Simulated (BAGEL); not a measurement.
# triplet GePNH6: levels of theory compared

Wanted: a comparison of 5 runs (UHF/STO-3G, UHF/3-21G, ROHF/6-31G*, UHF/6-31G*, ROHF/def2-SVP) of triplet GePNH6. 

The calculation is run with BAGEL 1.2.2.

## Step 1: The system as given

GePNH6 has 9 atoms, charge 0, and is taken as a triplet. SMILES of the parent species: `[NH2][GeH2][PH2]`. Geometry: a GFN2-xTB relaxation, a rough one for these elements and not checked as a minimum. This is one conformer, not always the lowest. That shape belongs to the parent species and isn't relaxed for this state.

Bond lengths: N1–Ge2 1.816 Å, Ge2–P3 2.295 Å, N1–H4 1.009 Å, N1–H5 1.010 Å, Ge2–H6 1.509 Å, Ge2–H7 1.533 Å, P3–H8 1.390 Å, P3–H9 1.388 Å. Some angles: N1–Ge2–P3 106.2°, N1–Ge2–H6 104.2°, N1–Ge2–H7 112.6°, P3–Ge2–H6 113.1°, P3–Ge2–H7 115.4°, Ge2–N1–H4 117.5°, Ge2–N1–H5 117.3°, Ge2–P3–H8 92.9°, Ge2–P3–H9 93.3°, H6–Ge2–H7 105.0°.

## Step 2: The energy at UHF/STO-3G (density fitting with qzvpp-jkfit) (run 1)

input.json reads:

```json
{ "bagel": [

{
  "title": "molecule",
  "basis": "sto-3g",
  "df_basis": "qzvpp-jkfit",
  "angstrom": true,
  "geometry": [
    { "atom": "N", "xyz": [   -1.094670,    0.696980,   -1.022650 ] },
    { "atom": "Ge", "xyz": [    0.290280,    0.532470,    0.139720 ] },
    { "atom": "P", "xyz": [   -0.110990,   -1.375970,    1.349300 ] },
    { "atom": "H", "xyz": [   -1.050930,    1.446670,   -1.697080 ] },
    { "atom": "H", "xyz": [   -1.404340,   -0.139740,   -1.495410 ] },
    { "atom": "H", "xyz": [    0.222060,    1.786980,    0.975440 ] },
    { "atom": "H", "xyz": [    1.654390,    0.593230,   -0.557450 ] },
    { "atom": "H", "xyz": [    0.364530,   -2.202110,    0.337370 ] },
    { "atom": "H", "xyz": [    1.129660,   -1.338510,    1.970750 ] }
  ]
},
{ "title": "uhf", "nopen": 2 },
{ "title": "print", "file": "orbitals.molden", "orbitals": true }

]}
```

Started as:

```sh
$ BAGEL_NUM_THREADS=1 BAGEL input.json > input.out
```

What it wrote:

```text
* using 1 threads per process

  ===============================================================
  ===============================================================

  *** Geometry ***

  { "atom" : "N", "xyz" : [     -2.068626,      1.317101,     -1.932528 ] },
  { "atom" : "Ge", "xyz" : [      0.548550,      1.006222,      0.264033 ] },
  { "atom" : "P", "xyz" : [     -0.209741,     -2.600206,      2.549807 ] },
[... 5 lines of this table left out ...]
  { "atom" : "H", "xyz" : [      2.134748,     -2.529417,      3.724178 ] },

  Number of auxiliary basis functions:      579

  Since a DF basis is specified, we compute 2- and 3-index integrals:
    o Being stored without compression. Storage requirement is 0.007 GB

  Number of basis functions:       38
  Number of electrons      :       60

    * METHOD: MOLECULE                             0.64

  *** Open-shell HF ***

  === Nuclear Repulsion ===
   276.3906793577

      * DIIS with orbital gradients will be used.

  === UHF iteration (sto-3g) ===
      0      -2445.57328208          0.01527450           0.20
      1      -2445.62381162          0.00487629           0.19
      2      -2445.63266982          0.00192387           0.18
[... 15 lines of this table left out ...]
     18      -2445.63662880          0.00000001           0.17
    * SCF iteration converged.

    * S^2 (UHF) is 2.0129

    * Permanent dipole moment:
           (   -0.048430,     1.202313,    -0.436782) a.u.

    * METHOD: UHF                                  4.42

    * METHOD: PRINT                                0.00

  ===============================================================
```

Wall time 5.7 s (1 thread of Intel Xeon at 2.50GHz (Skylake/Cascade Lake), shared host).

## Step 3: A single-point energy at UHF/3-21G (density fitting with qzvpp-jkfit) (run 2)

calc.json reads:

```json
{ "bagel": [

{
  "title": "molecule",
  "basis": "3-21g",
  "df_basis": "qzvpp-jkfit",
  "angstrom": true,
  "geometry": [
    { "atom": "N", "xyz": [   -1.094670,    0.696980,   -1.022650 ] },
    { "atom": "Ge", "xyz": [    0.290280,    0.532470,    0.139720 ] },
    { "atom": "P", "xyz": [   -0.110990,   -1.375970,    1.349300 ] },
    { "atom": "H", "xyz": [   -1.050930,    1.446670,   -1.697080 ] },
    { "atom": "H", "xyz": [   -1.404340,   -0.139740,   -1.495410 ] },
    { "atom": "H", "xyz": [    0.222060,    1.786980,    0.975440 ] },
    { "atom": "H", "xyz": [    1.654390,    0.593230,   -0.557450 ] },
    { "atom": "H", "xyz": [    0.364530,   -2.202110,    0.337370 ] },
    { "atom": "H", "xyz": [    1.129660,   -1.338510,    1.970750 ] }
  ]
},
{ "title": "uhf", "nopen": 2 },
{ "title": "print", "file": "orbitals.molden", "orbitals": true }

]}
```

Started as:

```sh
$ BAGEL_NUM_THREADS=1 BAGEL calc.json > calc.out
```

What it wrote:

```text
* using 1 threads per process

  ===============================================================
  ===============================================================

  *** Geometry ***

  { "atom" : "N", "xyz" : [     -2.068626,      1.317101,     -1.932528 ] },
  { "atom" : "Ge", "xyz" : [      0.548550,      1.006222,      0.264033 ] },
  { "atom" : "P", "xyz" : [     -0.209741,     -2.600206,      2.549807 ] },
[... 5 lines of this table left out ...]
  { "atom" : "H", "xyz" : [      2.134748,     -2.529417,      3.724178 ] },

  Number of auxiliary basis functions:      579

  Since a DF basis is specified, we compute 2- and 3-index integrals:
    o Being stored without compression. Storage requirement is 0.015 GB

  Number of basis functions:       56
  Number of electrons      :       60

    * METHOD: MOLECULE                             0.56

  *** Open-shell HF ***

  === Nuclear Repulsion ===
   276.3906793577

      * DIIS with orbital gradients will be used.

  === UHF iteration (3-21g) ===
      0      -2461.49142175          0.04373111           0.26
      1      -2461.47313143          0.05110622           0.31
      2      -2461.47759845          0.05085136           0.30
[... 51 lines of this table left out ...]
     54      -2461.69991259          0.00000001           0.34
    * SCF iteration converged.

    * S^2 (UHF) is 2.0382

    * Permanent dipole moment:
           (    0.401363,    -0.187840,     1.709581) a.u.

    * METHOD: UHF                                 17.59

    * METHOD: PRINT                                0.01

  ===============================================================
```

Wall time 19 s (1 thread of Intel Xeon at 2.50GHz (Skylake/Cascade Lake), shared host).

Runs 3 to 4 aren't shown in full; the table further down has their settings and results.

## Step 4: The energy at ROHF/def2-SVP (density fitting with qzvpp-jkfit) (run 5)

input.json reads:

```json
{ "bagel": [

{
  "title": "molecule",
  "basis": "svp",
  "df_basis": "qzvpp-jkfit",
  "angstrom": true,
  "geometry": [
    { "atom": "N", "xyz": [      -1.094670,       0.696980,      -1.022650 ] },
    { "atom": "Ge", "xyz": [       0.290280,       0.532470,       0.139720 ] },
    { "atom": "P", "xyz": [      -0.110990,      -1.375970,       1.349300 ] },
    { "atom": "H", "xyz": [      -1.050930,       1.446670,      -1.697080 ] },
    { "atom": "H", "xyz": [      -1.404340,      -0.139740,      -1.495410 ] },
    { "atom": "H", "xyz": [       0.222060,       1.786980,       0.975440 ] },
    { "atom": "H", "xyz": [       1.654390,       0.593230,      -0.557450 ] },
    { "atom": "H", "xyz": [       0.364530,      -2.202110,       0.337370 ] },
    { "atom": "H", "xyz": [       1.129660,      -1.338510,       1.970750 ] }
  ]
},

{ "title": "rohf", "nopen": 2 },

{ "title": "print", "file": "orbitals.molden", "orbitals": true }

]}
```

Started as:

```sh
$ BAGEL_NUM_THREADS=1 BAGEL input.json > input.out
```

What it wrote:

```text
* using 1 threads per process

  ===============================================================
  ===============================================================

  *** Geometry ***

  { "atom" : "N", "xyz" : [     -2.068626,      1.317101,     -1.932528 ] },
  { "atom" : "Ge", "xyz" : [      0.548550,      1.006222,      0.264033 ] },
  { "atom" : "P", "xyz" : [     -0.209741,     -2.600206,      2.549807 ] },
[... 5 lines of this table left out ...]
  { "atom" : "H", "xyz" : [      2.134748,     -2.529417,      3.724178 ] },

  Number of auxiliary basis functions:      579

  Since a DF basis is specified, we compute 2- and 3-index integrals:
    o Being stored without compression. Storage requirement is 0.041 GB

  Number of basis functions:       94
  Number of electrons      :       60

    * METHOD: MOLECULE                             0.74

  *** Open-shell HF ***

  === Nuclear Repulsion ===
   276.3906793577

      * DIIS with orbital gradients will be used.

  === ROHF iteration (svp) ===
      0      -2473.08192660          0.03481481           0.47
      1      -2472.92911912          0.05035997           0.45
      2      -2472.78072337          0.05377817           0.44
[... 21 lines of this table left out ...]
     24      -2473.42292418          0.00000001           0.33
    * SCF iteration converged.

    * S^2 (ROHF) is 2.0000

    * Permanent dipole moment:
           (    0.035195,    -0.102097,     0.247364) a.u.

    * METHOD: ROHF                                10.80

    * METHOD: PRINT                                0.01

  ===============================================================
```

Wall time 12 s (1 thread of Intel Xeon at 2.50GHz (Skylake/Cascade Lake), shared host).

## Step 5: All runs side by side

| run | level | energy (Eh) | dipole moment (D) | ⟨S²⟩ | wall time |
| --- | --- | --- | --- | --- | --- |
| 1 | UHF/STO-3G (density fitting with qzvpp-jkfit) | -2445.636629 | 3.25 | 2.013 | 5.7 s |
| 2 | UHF/3-21G (density fitting with qzvpp-jkfit) | -2461.699913 | 4.49 | 2.038 | 19 s |
| 3 | ROHF/6-31G* (density fitting with qzvpp-jkfit, spherical functions) | -2473.516736 | 2.19 | 2.000 | 13 s |
| 4 | UHF/6-31G* (density fitting with qzvpp-jkfit, spherical functions) | -2473.522118 | 2.31 | 2.012 | 9.6 s |
| 5 | ROHF/def2-SVP (density fitting with qzvpp-jkfit) | -2473.422924 | 0.69 | 2.000 | 12 s |

## Step 6: Outcome

```
            quantity           value
 run 5: total energy  -2473.42292 Eh
run 5: dipole moment          0.69 D
         run 5: ⟨S²⟩           2.000
```

The dipole moment runs from 0.69 D (ROHF/def2-SVP) to 4.49 D (UHF/3-21G). The two ends differ in method and basis. A spread this wide suggests that the runs stand on different electronic states. In run 1 the basis is minimal, so dipoles, gaps and forces are rough. All runs together took 59 s, the longest 19 s.
